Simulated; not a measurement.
# B: candidate structures, part 4 of 4

2 trial structures of B are relaxed, then compared.

DFT PBEsol, scalar-relativistic, plane waves, PAW.

### 8 Relaxing cell and atoms (candidate B)

input.yaml

```yaml
crystal:
  lattice:
    - [1.1710487883, 0.6761053332, 1.3135118337]
    - [-1.1710487883, 0.6761053332, 1.3135118337]
    - [0.0, -1.3522106664, 1.3135118337]
  atoms:
    - { symbol: B, position: [0.0, 0.0, 0.0] }
basis:
  ecutwfc: 420
kpoints:
  mp_grid: { grid: [30, 30, 30] }
hamiltonian:
  xc: pbesol
scf:
  occupations: { method: gaussian, width: 0.1 }
output:
  forces: true
  stress: true
  eigenvalues: true
relax:
  adjacent_minimum: "off"
  f_tol: 0.01
  max_steps: 80
  cell: { stress_tol: 0.05 }
```

Log:

```text
Warning: RAYON_NUM_THREADS=1 ignored (pool sized by the plan → 1); use --threads N
Engine: dft, x86_64-unknown-linux-gnu
Pseudopotentials: kind: paw
Pseudopotential: B, paw, valence charge 3, recommended cutoff 420 eV (normal), B.paw
Functional definition: PBEsol
  exchange = pbesol_x
  correlation = pbesol_c
Crystal: 1 atoms, lattice volume = 6.240 Å³
Basis set: ecut = 420 eV, 125 PW (Γ), exchange–correlation on 30×30×30 points (8 copies of the dense FFT grid, shifted against one another)
Bands: 6, of which v1, the nominal top of the filled ones, is band 2 counted from 1 (1 counted from 0)
Symmetry: 12 space group operations
Space group: R-3m (ITA 166), of the structure as read, at distance tolerance 1.8e-5 Å
k-points: 2496 of 27000
Non-local potential: B, projectors of the file, l = 0: 2, l = 1: 2, l = 2: 1
PAW form: soft (Blöchl's): semilocal exchange-correlation on the pseudo side does not see the compensation charge
PAW frozen core: B, regenerated for the run's functional, and the local potential with it (the file was generated under x = pbe(κ = 0.804, μ = 0.2195149727645171), c = pbe(β = 0.06672455060314922))
PAW one-centre angular grid: B, 110 points (default); XC on 64 Gauss nodes
Initial density: superposition of atomic densities (neutral atoms: chi_scale 0, normalization atom), corrected by the library's trained network
Initial wavefunctions: pseudopotential atomic-orbital guess
Functional: x = pbesol(κ = 0.804, μ = 0.12345679012345678), c = pbesol(β = 0.046)
SCF iter   1: F=—  HF=-151.681126 eV  |F-HF|=—  |Δ(HF+E_count)|=         —  Δρ=3.25e-3  dr2=2.06e-4  ethr=1.77e-3  ⟨swp⟩=4.6  Hψ=112534  notcnv=0
preconditioner: auto → none  [metal: Δε(μ)=0.003 eV  Ē_g=24.021 eV  σ=0.100 eV  W_gap=0.02  n_scr=0 (ndim 8)  ℏωp=25.7 eV  f_vac=0.000  D(μ)=0.19/eV (n_scr^D=0)]
SCF iter   2: F=—  HF=-151.681131 eV  |F-HF|=—  |Δ(HF+E_count)|=   5.08e-6  Δρ=1.63e-3  dr2=5.04e-5  ethr=6.88e-6  ⟨swp⟩=1.0  Hψ=34955  notcnv=0
SCF iter   3: F=—  HF=-151.681154 eV  |F-HF|=—  |Δ(HF+E_count)|=   2.34e-5  Δρ=8.13e-5  dr2=2.72e-7  ethr=1.68e-6  ⟨swp⟩=1.0  Hψ=13778  notcnv=0
iter 4 did not close the SCF: its close was put off for the readings that it lacked (scf_convergence_deferred on its scf_iter line)
SCF iter   4: F=-151.681154 eV  HF=-151.681154 eV  |F-HF|=1.03e-8  |Δ(HF+E_count)|=   6.46e-8  Δρ=2.67e-5  dr2=3.07e-8  ethr=9.05e-9  ⟨swp⟩=1.4  Hψ=14707  notcnv=0
iter 5 did not close the SCF: its close was put off for the readings that it lacked (scf_convergence_deferred on its scf_iter line)
SCF iter   5: F=-151.681154 eV  HF=-151.681154 eV  |F-HF|=1.90e-11  |Δ(HF+E_count)|=   8.80e-9  Δρ=1.37e-6  dr2=4.81e-11  ethr=1.02e-9  ⟨swp⟩=1.5  Hψ=15321  notcnv=0
SCF iter   6: F=-151.681154 eV  HF=-151.681154 eV  |F-HF|=2.27e-13  |Δ(HF+E_count)|=  1.06e-11  Δρ=2.61e-7  dr2=2.61e-12  ethr=1.60e-12  ⟨swp⟩=1.9  Hψ=50883  notcnv=0
SCF 1 converged in 6 iterations: F = -151.681154 eV  dr2 = 2.61e-12
relax step   1: F+E_penalty+E_count = -151.68115396 eV  Δ(F+E_penalty+E_count) = +0.000e0 eV  max|allowed force component| = 0.000e0 eV/Å  Δτ_max = 0.0000 Å  P = +0.869 GPa  Ω = 6.240 Å³  (6 SCF iters, dr2 threshold 1.00e-7 eV, accepted)
Crystal: 1 atoms, lattice volume = 6.268 Å³
Initial density: handed on by an earlier stage of this run
Initial wavefunctions: those handed on with the density
iter 1 solved again at ethr=1.66e-7 eV; its pass at ethr=3.10e-3 eV (dr2=4.98e-6 eV) is discarded
SCF iter   1: F=—  HF=-151.682858 eV  |F-HF|=—  |Δ(HF+E_count)|=         —  Δρ=4.55e-4  dr2=3.95e-6  ethr=1.66e-7  ⟨swp⟩=2.0  Hψ=142919  notcnv=0
preconditioner: auto → none  [metal: Δε(μ)=0.005 eV  Ē_g=23.969 eV  σ=0.100 eV  W_gap=0.03  n_scr=0 (ndim 8)  ℏωp=25.7 eV  f_vac=0.000  D(μ)=0.22/eV (n_scr^D=0)]
SCF iter   2: F=—  HF=-151.682860 eV  |F-HF|=—  |Δ(HF+E_count)|=   2.36e-6  Δρ=2.27e-4  dr2=9.73e-7  ethr=1.32e-7  ⟨swp⟩=1.0  Hψ=14976  notcnv=0
SCF iter   3: F=-151.682861 eV  HF=-151.682861 eV  |F-HF|=2.92e-11  |Δ(HF+E_count)|=   3.27e-7  Δρ=2.58e-6  dr2=1.10e-10  ethr=3.33e-9  ⟨swp⟩=2.7  Hψ=43188  notcnv=0
SCF 2 converged in 3 iterations: F = -151.682861 eV  dr2 = 1.10e-10
relax step   2: F+E_penalty+E_count = -151.68286059 eV  Δ(F+E_penalty+E_count) = -1.707e-3 eV  max|allowed force component| = 0.000e0 eV/Å  Δτ_max = 0.0000 Å  P = +0.854 GPa  Ω = 6.268 Å³  energy of the carried Pulay correction = -7.846e-5 eV  (3 SCF iters, dr2 threshold 1.00e-7 eV, accepted)
Crystal: 1 atoms, lattice volume = 6.285 Å³
iter 1 solved again at ethr=5.48e-8 eV; its pass at ethr=3.10e-3 eV (dr2=1.64e-6 eV) is discarded
SCF iter   1: F=—  HF=-151.682894 eV  |F-HF|=—  |Δ(HF+E_count)|=         —  Δρ=2.07e-4  dr2=1.57e-6  ethr=5.48e-8  ⟨swp⟩=2.6  Hψ=134511  notcnv=0
preconditioner: auto → none  [metal: Δε(μ)=0.020 eV  Ē_g=23.929 eV  σ=0.100 eV  W_gap=0.11  n_scr=0 (ndim 8)  ℏωp=25.7 eV  f_vac=0.000  D(μ)=0.22/eV (n_scr^D=0)]
SCF iter   2: F=—  HF=-151.682895 eV  |F-HF|=—  |Δ(HF+E_count)|=   1.11e-6  Δρ=9.37e-5  dr2=3.10e-7  ethr=5.24e-8  ⟨swp⟩=1.0  Hψ=14976  notcnv=0
SCF iter   3: F=-151.682895 eV  HF=-151.682895 eV  |F-HF|=2.79e-11  |Δ(HF+E_count)|=   8.28e-8  Δρ=3.02e-6  dr2=1.72e-10  ethr=3.33e-9  ⟨swp⟩=4.0  Hψ=37101  notcnv=0
SCF 3 converged in 3 iterations: F = -151.682895 eV  dr2 = 1.72e-10
relax step   3: F+E_penalty+E_count = -151.68289481 eV  Δ(F+E_penalty+E_count) = -3.421e-5 eV  max|allowed force component| = 0.000e0 eV/Å  Δτ_max = 0.0000 Å  P = +0.316 GPa  Ω = 6.285 Å³  energy of the carried Pulay correction = -1.177e-4 eV  (3 SCF iters, dr2 threshold 1.00e-7 eV, accepted)
Crystal: 1 atoms, lattice volume = 6.293 Å³
iter 1 solved again at ethr=1.55e-8 eV; its pass at ethr=3.10e-3 eV (dr2=4.66e-7 eV) is discarded
SCF iter   1: F=—  HF=-151.682883 eV  |F-HF|=—  |Δ(HF+E_count)|=         —  Δρ=1.09e-4  dr2=4.58e-7  ethr=1.55e-8  ⟨swp⟩=1.3  Hψ=129006  notcnv=0
preconditioner: auto → none  [metal: Δε(μ)=0.023 eV  Ē_g=23.907 eV  σ=0.100 eV  W_gap=0.13  n_scr=0 (ndim 8)  ℏωp=25.6 eV  f_vac=0.000  D(μ)=0.22/eV (n_scr^D=0)]
SCF iter   2: F=-151.682884 eV  HF=-151.682884 eV  |F-HF|=2.90e-8  |Δ(HF+E_count)|=   1.36e-6  Δρ=4.92e-5  dr2=9.05e-8  ethr=3.33e-9  ⟨swp⟩=2.6  Hψ=42946  notcnv=0
SCF 4 converged in 2 iterations: F = -151.682884 eV  dr2 = 9.05e-8
relax step   4: F+E_penalty+E_count = -151.68288384 eV  Δ(F+E_penalty+E_count) = +1.097e-5 eV  max|allowed force component| = 0.000e0 eV/Å  Δτ_max = 0.0000 Å  P = +0.010 GPa  Ω = 6.293 Å³  energy of the carried Pulay correction = -1.373e-4 eV  (2 SCF iters, dr2 threshold 1.00e-7 eV, accepted)
Initial wavefunctions: pseudopotential atomic-orbital guess (no wavefunctions were taken with the density)
iter 1 solved again at ethr=1.30e-8 eV; its pass at ethr=3.10e-3 eV (dr2=3.90e-7 eV) is discarded
SCF iter   1: F=—  HF=-151.683044 eV  |F-HF|=—  |Δ(HF+E_count)|=         —  Δρ=8.13e-5  dr2=1.14e-7  ethr=1.30e-8  ⟨swp⟩=2.7  Hψ=154604  notcnv=0
SCF iter   2: F=—  HF=-151.683045 eV  |F-HF|=—  |Δ(HF+E_count)|=   1.50e-6  Δρ=4.00e-5  dr2=2.50e-8  ethr=3.81e-9  ⟨swp⟩=1.0  Hψ=14976  notcnv=0
SCF iter   3: F=—  HF=-151.683045 eV  |F-HF|=—  |Δ(HF+E_count)|=   1.30e-8  Δρ=1.52e-6  dr2=2.10e-11  ethr=8.32e-10  ⟨swp⟩=1.0  Hψ=14976  notcnv=0
SCF iter   4: F=-151.683045 eV  HF=-151.683045 eV  |F-HF|=0.00e0  |Δ(HF+E_count)|=  2.00e-11  Δρ=7.22e-8  dr2=1.17e-13  ethr=1.00e-12  ⟨swp⟩=4.9  Hψ=36877  notcnv=0
SCF 5 converged in 4 iterations: F = -151.683045 eV  dr2 = 1.17e-13
relax step   5: F+E_penalty+E_count = -151.68304542 eV  Δ(F+E_penalty+E_count) = -1.616e-4 eV  max|allowed force component| = 0.000e0 eV/Å  Δτ_max = 0.0000 Å  P = +0.030 GPa  Ω = 6.293 Å³  stress off target by 5.42e-2 GPa  SCF on the basis re-selected at this cell (its energy is not comparable with the rows above)  (4 SCF iters)
basis re-selected at this cell: Δ(F+E_penalty+E_count) = -1.616e-4 eV, ΔP = +0.020 GPa vs the last step (what re-selecting the basis moved, of the pressure what is left beyond the Pulay correction that the steps carried, after the strain that the cell walked since its last selection, with what the two solves' SCF thresholds leave and, on support functions, any second-order correction that the steps lacked; it is no measure of the basis error at this ecutwfc). This SCF's stress stands 5.42e-2 GPa from its target on what of the cell is left free (relax.cell.stress_tol is 5.00e-2 GPa) and its largest allowed force component is 0.00e0 eV/Å (relax.f_tol is 1.00e-2 eV/Å): not within both, so this SCF does not close the relaxation
Crystal: 1 atoms, lattice volume = 6.294 Å³
iter 1 solved again at ethr=2.98e-10 eV; its pass at ethr=3.10e-3 eV (dr2=8.95e-9 eV) is discarded
SCF iter   1: F=—  HF=-151.683042 eV  |F-HF|=—  |Δ(HF+E_count)|=         —  Δρ=1.59e-5  dr2=8.23e-9  ethr=2.98e-10  ⟨swp⟩=2.1  Hψ=134674  notcnv=0
preconditioner: auto → none  [metal: Δε(μ)=0.007 eV  Ē_g=23.905 eV  σ=0.100 eV  W_gap=0.04  n_scr=0 (ndim 8)  ℏωp=25.6 eV  f_vac=0.000  D(μ)=0.22/eV (n_scr^D=0)]
SCF iter   2: F=-151.683043 eV  HF=-151.683043 eV  |F-HF|=3.91e-10  |Δ(HF+E_count)|=   1.47e-6  Δρ=7.39e-6  dr2=1.72e-9  ethr=2.45e-10  ⟨swp⟩=2.0  Hψ=41144  notcnv=0
SCF 6 converged in 2 iterations: F = -151.683043 eV  dr2 = 1.72e-9
relax step   6: F+E_penalty+E_count = -151.68304299 eV  Δ(F+E_penalty+E_count) = +2.429e-6 eV  max|allowed force component| = 0.000e0 eV/Å  Δτ_max = 0.0000 Å  P = -0.001 GPa  Ω = 6.294 Å³  energy of the carried Pulay correction = -2.769e-6 eV  (2 SCF iters, dr2 threshold 7.35e-9 eV, accepted)
iter 1 solved again at ethr=2.13e-8 eV; its pass at ethr=3.10e-3 eV (dr2=6.39e-7 eV) is discarded
SCF iter   1: F=—  HF=-151.683046 eV  |F-HF|=—  |Δ(HF+E_count)|=         —  Δρ=7.77e-6  dr2=1.77e-9  ethr=2.13e-8  ⟨swp⟩=2.3  Hψ=152603  notcnv=0
SCF iter   2: F=—  HF=-151.683048 eV  |F-HF|=—  |Δ(HF+E_count)|=   1.47e-6  Δρ=3.62e-6  dr2=3.61e-10  ethr=5.89e-11  ⟨swp⟩=1.6  Hψ=16796  notcnv=0
SCF iter   3: F=-151.683048 eV  HF=-151.683048 eV  |F-HF|=1.14e-13  |Δ(HF+E_count)|=  4.25e-11  Δρ=1.44e-7  dr2=3.44e-13  ethr=1.00e-12  ⟨swp⟩=4.0  Hψ=48429  notcnv=0
SCF 7 converged in 3 iterations: F = -151.683048 eV  dr2 = 3.44e-13
relax step   7: F+E_penalty+E_count = -151.68304755 eV  Δ(F+E_penalty+E_count) = -4.560e-6 eV  max|allowed force component| = 0.000e0 eV/Å  Δτ_max = 0.0000 Å  P = -0.001 GPa  Ω = 6.294 Å³  stress off target by 4.93e-3 GPa  SCF on the basis re-selected at this cell (its energy is not comparable with the rows above)  (3 SCF iters)
basis re-selected at this cell: Δ(F+E_penalty+E_count) = -4.560e-6 eV, ΔP = +0.000 GPa vs the last step (what re-selecting the basis moved, of the pressure what is left beyond the Pulay correction that the steps carried, after the strain that the cell walked since its last selection, with what the two solves' SCF thresholds leave and, on support functions, any second-order correction that the steps lacked; it is no measure of the basis error at this ecutwfc). This SCF's stress stands 4.93e-3 GPa from its target on what of the cell is left free (relax.cell.stress_tol is 5.00e-2 GPa) and its largest allowed force component is 0.00e0 eV/Å (relax.f_tol is 1.00e-2 eV/Å): within both
SCF converged after 3 iterations
Free energy (F): -151.683048 eV
Harris-Foulkes:  -151.683048 eV  (|F-HF|=1.14e-13)
Internal energy: -151.681930 eV  (E = F + TS)
E sigma→0 (E₀):  -151.682489 eV
Entropy (-TS):   -0.001117 eV (-1.117 meV/atom)
Fermi energy:    12.318241 eV
--- Per-component energies (eV) ---
  E_band       = 15.864562
  E_kinetic    = 47.944843
  E_local      = -4.650620  (includes V_loc(G=0)·N_el)
  E_nonlocal   = 11.882748
  E_hartree    = 0.762931
  E_xc         = -32.106241
  E_vxc        = -38.275723  (∫ρ·V_xc dr)
  E_paw        = -75.334834  (= ΣΔE_a)
  E_vpaw       = -2.562544  (= ΣTr[D̂ρ^β])
  E_aug_tail   = -0.000003  (compensation charges beyond the density's cutoff)
  E_ewald      = -100.195464
  E_core_change = 0.014711  (= ΣΔE_core)
  E_smearing   = -0.001117  (= −TS)
  E_closure    = 0.000000  (closes the sum)
  Σ components = -151.683048   (vs F -151.683048, Δ=0.00e0)
--- Forces (eV/Å), atoms counted from 1 ---
  atom   1  B      0.00000000     0.00000000    -0.00000000
  max |Σ_I F_I| component: 5.14e-34 eV/Å
--- Stress (GPa, compression-positive) ---
        0.001473       0.000000       0.000000
        0.000000       0.001473      -0.000000
        0.000000      -0.000000      -0.004930
  P = ⅓ Tr σ = -0.0007 GPa (-0.007 kbar)
--- Band table (eV; the first three rows and the last of 2496) ---
  k-point 0: bands = ["-5.0634", "25.6031", "25.6031", "28.5251", "37.8670", "37.8670"]
  k-point 1: bands = ["-5.0227", "25.3556", "25.6159", "28.3466", "37.9286", "38.3372"]
  k-point 2: bands = ["-4.9005", "24.5602", "25.6548", "28.0482", "38.1110", "39.5530"]
  k-point 2495: bands = ["8.9645", "18.1107", "18.6949", "18.6949", "32.9432", "32.9432"]
--- Relaxed structure (5 steps of the walk, 5 accepted, 2 SCFs on fresh bases) ---
  F+E_penalty+E_count = -151.68304755 eV   max|allowed force component| = 0.000e0 eV/Å   (the final SCF, on the basis selected at the relaxed cell)
  cell:  # Å, volume = 6.2942 Å³
    - [1.1816301257709982, 0.6822144711964572, 1.301330186346183]
    - [-1.1816301257709982, 0.6822144711964572, 1.301330186346183]
    - [-9.935996003381303e-33, -1.3644289423929146, 1.301330186346183]
  atoms:
    - { symbol: B, position: [0.0, 0.0, 0.0] }
```

Wall time 43 s (1 thread of an x86-64 CPU, shared host); peak memory 0.65 GiB.

Step by step:

| step | E - E(step 1) (eV/cell) | largest force component (eV/Å) | pressure (GPa) | volume (Å³) |
| --- | --- | --- | --- | --- |
| 1 | 0.0000 | 0.0000 | 0.87 | 6.24 |
| 2 | -0.0017 | 0.0000 | 0.85 | 6.27 |
| 3 | -0.0017 | 0.0000 | 0.32 | 6.28 |
| 4 | -0.0017 | 0.0000 | 0.01 | 6.29 |
| 5 | -0.0019 | 0.0000 | 0.03 | 6.29 |
| 6 | -0.0019 | 0.0000 | 0.00 | 6.29 |
| 7 | -0.0019 | 0.0000 | 0.00 | 6.29 |

Step 1 is the start. Steps 5, 7 each repeat the geometry before them on a plane-wave basis chosen anew, so the energy can jump there without any move.

Lengths and angles in the start's conventional setting:

|  | before | after | change |
| --- | --- | --- | --- |
| a (Å) | 2.342 | 2.363 | +0.9 % |
| b (Å) | 2.342 | 2.363 | +0.9 % |
| c (Å) | 3.941 | 3.904 | -0.9 % |
| volume (Å³/atom) | 6.24 | 6.29 | +0.9 % |
| shortest distance (Å) | 1.885 | 1.886 | 0.0 % |
| space group (0.01 Å) | R-3m | R-3m | same |

The run keeps the 12 symmetry operations of the start, so it could not have lowered the symmetry.

### 9 What came out

This closing draws on all 4 parts.

```
candidate                                start  space group at the end  atoms  volume (Å³/atom)  energy above the lowest (meV/atom)  gap on the mesh (eV)
        B   alpha-mercury type (R-3m, No. 166)                    R-3m      1              6.29                                 0.0                  0.00
        A  indium (bct) type (I4/mmm, No. 139)                  I4/mmm      1              5.82                               300.9                  0.00
```

In words: The lowest is B, in R-3m; A follows 301 meV/atom higher. Other structures, not tried here, may lie lower.
